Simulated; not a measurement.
# Pt2Pb: one candidate structure, part 3 of 3

Where does Pt2Pb go from the start given, CaCl2 type (Pnnm, No. 58)?

DFT PBE, scalar-relativistic, plane waves, PAW.

### Step 4. Relaxing cell and atoms

input.yaml

```yaml
crystal:
  lattice:
    - [-2.3851312603, 2.3851312603, 2.8403955201]
    - [2.3851312603, -2.3851312603, 2.8403955201]
    - [2.3851312603, 2.3851312603, -2.8403955201]
  atoms:
    - { symbol: Pt, position: [0.25, 0.75, 0.5] }
    - { symbol: Pt, position: [0.75, 0.25, 0.5] }
    - { symbol: Pb, position: [0.0, 0.0, 0.0] }
basis:
  ecutwfc: 420
kpoints:
  mp_grid: { grid: [14, 14, 14] }
hamiltonian:
  xc: pbe
scf:
  occupations: { method: gaussian, width: 0.1 }
output:
  forces: true
  stress: true
  eigenvalues: true
relax:
  adjacent_minimum: "off"
  f_tol: 0.01
  max_steps: 80
  cell: { stress_tol: 0.05 }
```

Command:

```
$ dft run input.yaml --threads 1 --pin off --max-ram 2560MiB --backend cpu --events-out ev --progress --plain --runs-dir out
```

Log:

```text
Warning: RAYON_NUM_THREADS=1 ignored (pool sized by the plan → 1); use --threads N
Engine: dft, x86_64-unknown-linux-gnu
Pseudopotentials: kind: paw
Pseudopotential: Pt, paw, valence charge 18, recommended cutoff 420 eV (normal), Pt.paw
Pseudopotential: Pb, paw, valence charge 14, recommended cutoff 420 eV (normal), Pb.paw
Functional definition: PBE
  parameter kappa = 0.804
  parameter beta = 0.06672455060314922
  exchange = pbe_x(kappa = kappa, mu = beta*pi^2/3)
  correlation = pbe_c(beta = beta)
Crystal: 3 atoms, lattice volume = 64.634 Å³
Basis set: ecut = 420 eV, 1281 PW (Γ), exchange–correlation on 60×60×60 points (8 copies of the dense FFT grid, shifted against one another)
Bands: 30, of which v1, the nominal top of the filled ones, is band 25 counted from 1 (24 counted from 0)
Symmetry: 16 space group operations
Space group: I4/mmm (ITA 139), of the structure as read, at distance tolerance 4.0e-5 Å
k-points: 244 of 2744
Non-local potential: Pt, projectors of the file, l = 0: 3, l = 1: 2, l = 2: 2, l = 3: 1
Non-local potential: Pb, projectors of the file, l = 0: 2, l = 1: 2, l = 2: 2, l = 3: 2
PAW form: soft (Blöchl's): semilocal exchange-correlation on the pseudo side does not see the compensation charge
PAW one-centre angular grid: Pt, 590 points (default); XC on 64 Gauss nodes
PAW one-centre angular grid: Pb, 590 points (default); XC on 64 Gauss nodes
Initial density: superposition of atomic densities (neutral atoms: chi_scale 0, normalization atom), corrected by the library's trained network
Initial wavefunctions: pseudopotential atomic-orbital guess
Functional: x = pbe(κ = 0.804, μ = 0.2195149727645171), c = pbe(β = 0.06672455060314922)
SCF iter   1: F=—  HF=-36951.911366 eV  |F-HF|=—  |Δ(HF+E_count)|=         —  Δρ=2.79e-3  dr2=1.89e-3  ethr=1.77e-3  ⟨swp⟩=6.2  Hψ=29644  notcnv=0
preconditioner: auto → LDOS  [metal: Δε(μ)=0.004 eV  Ē_g=11.488 eV  σ=0.100 eV  W_gap=0.02  n_scr=14 (ndim 8)  ℏωp=26.9 eV  f_vac=0.040  D(μ)=1.35/eV (n_scr^D=12)  β→1.0]
SCF iter   2: F=—  HF=-36951.913060 eV  |F-HF|=—  |Δ(HF+E_count)|=   1.69e-3  Δρ=7.58e-4  dr2=4.19e-4  ethr=3.78e-6  ⟨swp⟩=2.6  Hψ=15883  notcnv=0
SCF iter   3: F=—  HF=-36951.912996 eV  |F-HF|=—  |Δ(HF+E_count)|=   6.40e-5  Δρ=4.14e-4  dr2=1.24e-4  ethr=8.38e-7  ⟨swp⟩=2.0  Hψ=12648  notcnv=0
SCF iter   4: F=—  HF=-36951.912972 eV  |F-HF|=—  |Δ(HF+E_count)|=   2.43e-5  Δρ=1.33e-4  dr2=1.36e-5  ethr=2.47e-7  ⟨swp⟩=2.2  Hψ=9424  notcnv=0
SCF iter   5: F=—  HF=-36951.912964 eV  |F-HF|=—  |Δ(HF+E_count)|=   8.11e-6  Δρ=2.50e-5  dr2=4.42e-7  ethr=2.72e-8  ⟨swp⟩=2.0  Hψ=9543  notcnv=0
SCF iter   6: F=-36951.912964 eV  HF=-36951.912964 eV  |F-HF|=2.68e-9  |Δ(HF+E_count)|=   8.42e-8  Δρ=2.52e-6  dr2=4.21e-9  ethr=2.00e-10  ⟨swp⟩=7.8  Hψ=31721  notcnv=0
SCF 1 converged in 6 iterations: F = -36951.912964 eV  dr2 = 4.21e-9
relax step   1: F+E_penalty+E_count = -36951.91296385 eV  Δ(F+E_penalty+E_count) = +0.000e0 eV  max|allowed force component| = 6.939e-18 eV/Å  Δτ_max = 0.0000 Å  P = +0.070 GPa  Ω = 64.634 Å³  (6 SCF iters, dr2 threshold 1.00e-7 eV, accepted)
Crystal: 3 atoms, lattice volume = 64.744 Å³
Basis set: ecut = 420 eV, 1297 PW (Γ), exchange–correlation on 60×60×60 points (8 copies of the dense FFT grid, shifted against one another)
Initial density: handed on by an earlier stage of this run
Initial wavefunctions: those handed on with the density
iter 1 solved again at ethr=2.32e-8 eV; its pass at ethr=3.10e-3 eV (dr2=1.16e-5 eV) is discarded
SCF iter   1: F=—  HF=-36951.912930 eV  |F-HF|=—  |Δ(HF+E_count)|=         —  Δρ=1.27e-4  dr2=1.12e-5  ethr=2.32e-8  ⟨swp⟩=3.0  Hψ=36666  notcnv=0
preconditioner: auto → LDOS  [metal: Δε(μ)=0.006 eV  Ē_g=11.475 eV  σ=0.100 eV  W_gap=0.03  n_scr=14 (ndim 8)  ℏωp=26.9 eV  f_vac=0.041  D(μ)=1.34/eV (n_scr^D=12)  β→1.0]
SCF iter   2: F=—  HF=-36951.912925 eV  |F-HF|=—  |Δ(HF+E_count)|=   5.07e-6  Δρ=9.76e-5  dr2=7.03e-6  ethr=2.23e-8  ⟨swp⟩=2.2  Hψ=12215  notcnv=0
SCF iter   3: F=—  HF=-36951.912924 eV  |F-HF|=—  |Δ(HF+E_count)|=   1.63e-6  Δρ=1.57e-5  dr2=1.86e-7  ethr=1.41e-8  ⟨swp⟩=2.0  Hψ=9975  notcnv=0
SCF iter   4: F=-36951.912924 eV  HF=-36951.912924 eV  |F-HF|=7.20e-10  |Δ(HF+E_count)|=   3.80e-8  Δρ=2.15e-6  dr2=2.68e-9  ethr=3.39e-11  ⟨swp⟩=3.7  Hψ=32865  notcnv=0
SCF 2 converged in 4 iterations: F = -36951.912924 eV  dr2 = 2.68e-9
relax step   2: F+E_penalty+E_count = -36951.91292353 eV  Δ(F+E_penalty+E_count) = +4.032e-5 eV  max|allowed force component| = 1.735e-18 eV/Å  Δτ_max = 0.0000 Å  P = -0.120 GPa  Ω = 64.744 Å³  energy of the carried Pulay correction = -2.894e-5 eV  (4 SCF iters, dr2 threshold 1.70e-8 eV, rejected (line search))
Crystal: 3 atoms, lattice volume = 64.676 Å³
iter 1 solved again at ethr=5.95e-9 eV; its pass at ethr=3.10e-3 eV (dr2=2.98e-6 eV) is discarded
SCF iter   1: F=—  HF=-36951.912971 eV  |F-HF|=—  |Δ(HF+E_count)|=         —  Δρ=6.93e-5  dr2=3.19e-6  ethr=5.95e-9  ⟨swp⟩=3.0  Hψ=36625  notcnv=0
preconditioner: auto → LDOS  [metal: Δε(μ)=0.005 eV  Ē_g=11.482 eV  σ=0.100 eV  W_gap=0.03  n_scr=14 (ndim 8)  ℏωp=26.9 eV  f_vac=0.041  D(μ)=1.34/eV (n_scr^D=12)  β→1.0]
SCF iter   2: F=—  HF=-36951.912967 eV  |F-HF|=—  |Δ(HF+E_count)|=   4.75e-6  Δρ=5.47e-5  dr2=2.20e-6  ethr=5.95e-9  ⟨swp⟩=2.0  Hψ=12449  notcnv=0
SCF iter   3: F=—  HF=-36951.912966 eV  |F-HF|=—  |Δ(HF+E_count)|=   5.15e-7  Δρ=7.74e-6  dr2=4.39e-8  ethr=4.40e-9  ⟨swp⟩=2.0  Hψ=9954  notcnv=0
SCF iter   4: F=—  HF=-36951.912966 eV  |F-HF|=—  |Δ(HF+E_count)|=   8.19e-9  Δρ=1.08e-6  dr2=5.50e-10  ethr=8.78e-11  ⟨swp⟩=2.2  Hψ=11329  notcnv=0
SCF iter   5: F=-36951.912966 eV  HF=-36951.912966 eV  |F-HF|=2.91e-11  |Δ(HF+E_count)|=  1.46e-10  Δρ=1.95e-7  dr2=1.62e-11  ethr=1.00e-12  ⟨swp⟩=5.2  Hψ=39930  notcnv=0
SCF 3 converged in 5 iterations: F = -36951.912966 eV  dr2 = 1.62e-11
relax step   3: F+E_penalty+E_count = -36951.91296612 eV  Δ(F+E_penalty+E_count) = -2.275e-6 eV  max|allowed force component| = 6.939e-18 eV/Å  Δτ_max = 0.0000 Å  P = +0.003 GPa  Ω = 64.676 Å³  energy of the carried Pulay correction = -1.076e-5 eV  (5 SCF iters, accepted)
Initial wavefunctions: pseudopotential atomic-orbital guess (no wavefunctions were taken with the density)
iter 1 solved again at ethr=5.58e-8 eV; its pass at ethr=3.10e-3 eV (dr2=2.79e-5 eV) is discarded
SCF iter   1: F=—  HF=-36951.912976 eV  |F-HF|=—  |Δ(HF+E_count)|=         —  Δρ=2.73e-5  dr2=1.11e-8  ethr=5.58e-8  ⟨swp⟩=4.0  Hψ=51240  notcnv=0
SCF iter   2: F=—  HF=-36951.912978 eV  |F-HF|=—  |Δ(HF+E_count)|=   1.89e-6  Δρ=1.81e-6  dr2=2.97e-9  ethr=2.22e-11  ⟨swp⟩=3.0  Hψ=15741  notcnv=0
SCF iter   3: F=—  HF=-36951.912978 eV  |F-HF|=—  |Δ(HF+E_count)|=  6.98e-10  Δρ=1.22e-6  dr2=1.01e-9  ethr=5.94e-12  ⟨swp⟩=2.0  Hψ=12348  notcnv=0
SCF iter   4: F=—  HF=-36951.912978 eV  |F-HF|=—  |Δ(HF+E_count)|=  2.18e-11  Δρ=4.19e-7  dr2=1.37e-10  ethr=2.01e-12  ⟨swp⟩=2.5  Hψ=11081  notcnv=0
SCF iter   5: F=-36951.912978 eV  HF=-36951.912978 eV  |F-HF|=7.28e-12  |Δ(HF+E_count)|=  7.28e-12  Δρ=9.84e-8  dr2=7.24e-12  ethr=1.00e-12  ⟨swp⟩=6.3  Hψ=37782  notcnv=0
SCF 4 converged in 5 iterations: F = -36951.912978 eV  dr2 = 7.24e-12
relax step   4: F+E_penalty+E_count = -36951.91297783 eV  Δ(F+E_penalty+E_count) = -1.171e-5 eV  max|allowed force component| = 6.939e-18 eV/Å  Δτ_max = 0.0000 Å  P = +0.003 GPa  Ω = 64.676 Å³  stress off target by 8.15e-3 GPa  SCF on the basis re-selected at this cell (its energy is not comparable with the rows above)  (5 SCF iters)
basis re-selected at this cell: Δ(F+E_penalty+E_count) = -1.171e-5 eV, ΔP = -0.000 GPa vs the last step (what re-selecting the basis moved, of the pressure what is left beyond the Pulay correction that the steps carried, after the strain that the cell walked since its last selection, with what the two solves' SCF thresholds leave and, on support functions, any second-order correction that the steps lacked; it is no measure of the basis error at this ecutwfc). This SCF's stress stands 8.15e-3 GPa from its target on what of the cell is left free (relax.cell.stress_tol is 5.00e-2 GPa) and its largest allowed force component is 6.94e-18 eV/Å (relax.f_tol is 1.00e-2 eV/Å): within both
SCF converged after 5 iterations
Free energy (F): -36951.912978 eV
Harris-Foulkes:  -36951.912978 eV  (|F-HF|=7.28e-12)
Internal energy: -36951.906259 eV  (E = F + TS)
E sigma→0 (E₀):  -36951.909618 eV
Entropy (-TS):   -0.006719 eV (-2.240 meV/atom)
Fermi energy:    15.006801 eV
--- Per-component energies (eV) ---
  E_band       = -504.166357
  E_kinetic    = 1570.403295
  E_local      = -5117.944990  (includes V_loc(G=0)·N_el)
  E_nonlocal   = 754.415479
  E_hartree    = 1974.808990
  E_xc         = -741.336246
  E_vxc        = -734.631261  (∫ρ·V_xc dr)
  E_paw        = -29322.587554  (= ΣΔE_a)
  E_vpaw       = -926.027504  (= ΣTr[D̂ρ^β])
  E_aug_tail   = 0.000436  (compensation charges beyond the density's cutoff)
  E_ewald      = -6069.665668
  E_smearing   = -0.006719  (= −TS)
  E_closure    = -0.000000  (closes the sum)
  Σ components = -36951.912978   (vs F -36951.912978, Δ=0.00e0)
--- Forces (eV/Å), atoms counted from 1 ---
  atom   1  Pt    -0.00000000    -0.00000000     0.00000000
  atom   2  Pt     0.00000000     0.00000000    -0.00000000
  atom   3  Pb     0.00000000     0.00000000     0.00000000
  max |Σ_I F_I| component: 3.47e-18 eV/Å
--- Stress (GPa, compression-positive) ---
        0.007852      -0.000000      -0.000000
       -0.000000       0.007852       0.000000
       -0.000000       0.000000      -0.008153
  P = ⅓ Tr σ = 0.0025 GPa (0.025 kbar)
--- Band table (eV; the first three rows and the last of 244) ---
  k-point 0: bands = ["-82.5677", "-82.5588", "-36.9601", "-36.8200", "-36.8200", "-36.8148", "-36.8148", "-36.7692", "-1.6849", "-1.6635", "-1.6635", "-1.5860", "-1.5810", "4.2542", "10.4105", "10.4105", "10.8068", "11.0635", "11.5940", "13.4393", "14.1337", "14.1337", "14.2504", "14.8928", "16.9145", "19.4205", "19.4205", "19.9573", "20.4507", "20.4507"]
  k-point 1: bands = ["-82.5677", "-82.5588", "-36.9602", "-36.8200", "-36.8188", "-36.8161", "-36.8147", "-36.7691", "-1.6850", "-1.6663", "-1.6632", "-1.5848", "-1.5807", "4.3166", "10.3181", "10.4648", "10.8454", "11.1182", "11.6221", "13.3691", "14.1001", "14.1271", "14.1538", "14.8243", "16.7960", "19.0272", "19.4081", "19.6391", "19.9193", "20.3248"]
  k-point 2: bands = ["-82.5676", "-82.5589", "-36.9604", "-36.8203", "-36.8197", "-36.8154", "-36.8145", "-36.7689", "-1.6854", "-1.6743", "-1.6625", "-1.5846", "-1.5768", "4.4992", "10.1000", "10.6240", "10.9104", "11.2804", "11.7016", "13.1848", "13.8233", "14.0071", "14.1196", "14.7252", "16.4153", "18.3536", "18.5999", "19.4596", "19.5245", "20.9675"]
  k-point 243: bands = ["-82.5667", "-82.5597", "-36.9647", "-36.8378", "-36.8378", "-36.7976", "-36.7976", "-36.7661", "-1.7373", "-1.6357", "-1.6357", "-1.5891", "-1.5302", "6.1244", "9.8085", "10.6156", "11.5618", "11.5618", "11.9330", "13.0192", "13.4302", "13.7968", "13.7968", "14.0533", "14.1134", "14.1134", "16.3656", "16.8896", "19.2820", "26.5235"]
--- Relaxed structure (3 steps of the walk, 2 accepted, 1 SCFs on fresh bases) ---
  F+E_penalty+E_count = -36951.91297783 eV   max|allowed force component| = 6.939e-18 eV/Å   (the final SCF, on the basis selected at the relaxed cell)
  cell:  # Å, volume = 64.6761 Å³
    - [-2.386042232941805, 2.386042232941805, 2.840060756611109]
    - [2.386042232941805, -2.386042232941805, 2.840060756611109]
    - [2.386042232941805, 2.386042232941805, -2.840060756611109]
  atoms:
    - { symbol: Pt, position: [0.24999999999999994, 0.75, 0.49999999999999994] }
    - { symbol: Pt, position: [0.75, 0.24999999999999994, 0.49999999999999994] }
    - { symbol: Pb, position: [2.3368159496504298e-35, 5.711251058617011e-36, 2.9432561553143717e-35] }
```

Wall time 42 s (1 thread of Intel Xeon 6975P-C (Granite Rapids), shared host); peak memory 0.68 GiB.

Step by step:

```
step  energy from step 1 (eV/cell)  largest force component (eV/Å)  pressure (GPa)  volume (Å³)
   1                        0.0000                          0.0000            0.07        64.63
   2                        0.0000                          0.0000           -0.12        64.74
   3                        0.0000                          0.0000            0.00        64.68
   4                        0.0000                          0.0000            0.00        64.68
```

Step 1 is the start. Step 4 repeats the geometry before it on a plane-wave basis chosen anew for that cell, so its energy need not be comparable with the rows above. Step 2 was tried and not accepted.

Lengths and angles in the start's conventional setting:

|  | before | after | change |
| --- | --- | --- | --- |
| a (Å) | 4.770 | 4.772 | 0.0 % |
| b (Å) | 4.770 | 4.772 | 0.0 % |
| c (Å) | 5.681 | 5.680 | 0.0 % |
| volume (Å³/atom) | 21.54 | 21.56 | +0.1 % |
| shortest distance (Å) | 2.776 | 2.777 | 0.0 % |
| space group (0.01 Å) | I4/mmm | I4/mmm | same |

Forces and stress were held to the start's 16 operations: a distortion of lower symmetry was not tested.

### Step 5. Results

What follows sums up all 3 parts. Changes of volume or cell count from the first structure of part 1.

Formation energies count from the elements, computed with the same settings in runs not shown here.

| quantity | value |
| --- | --- |
| cell (conventional) | a = 4.772 Å, b = 4.772 Å, c = 5.680 Å, α = 90.00°, β = 90.00°, γ = 90.00° |
| space group | I4/mmm (No. 139) |
| volume | 21.56 Å³/atom |
| gap on the mesh | none (metal) |
| formation energy from the elements | +0.179 eV/atom |

What this shows: The structure ended in another space group than at the start: Pnnm to I4/mmm. The formation energy of +0.18 eV/atom is positive, so the elements lie lower than this structure; another structure of the compound can lie lower. The runs treat Pb, Pt without spin-orbit coupling.
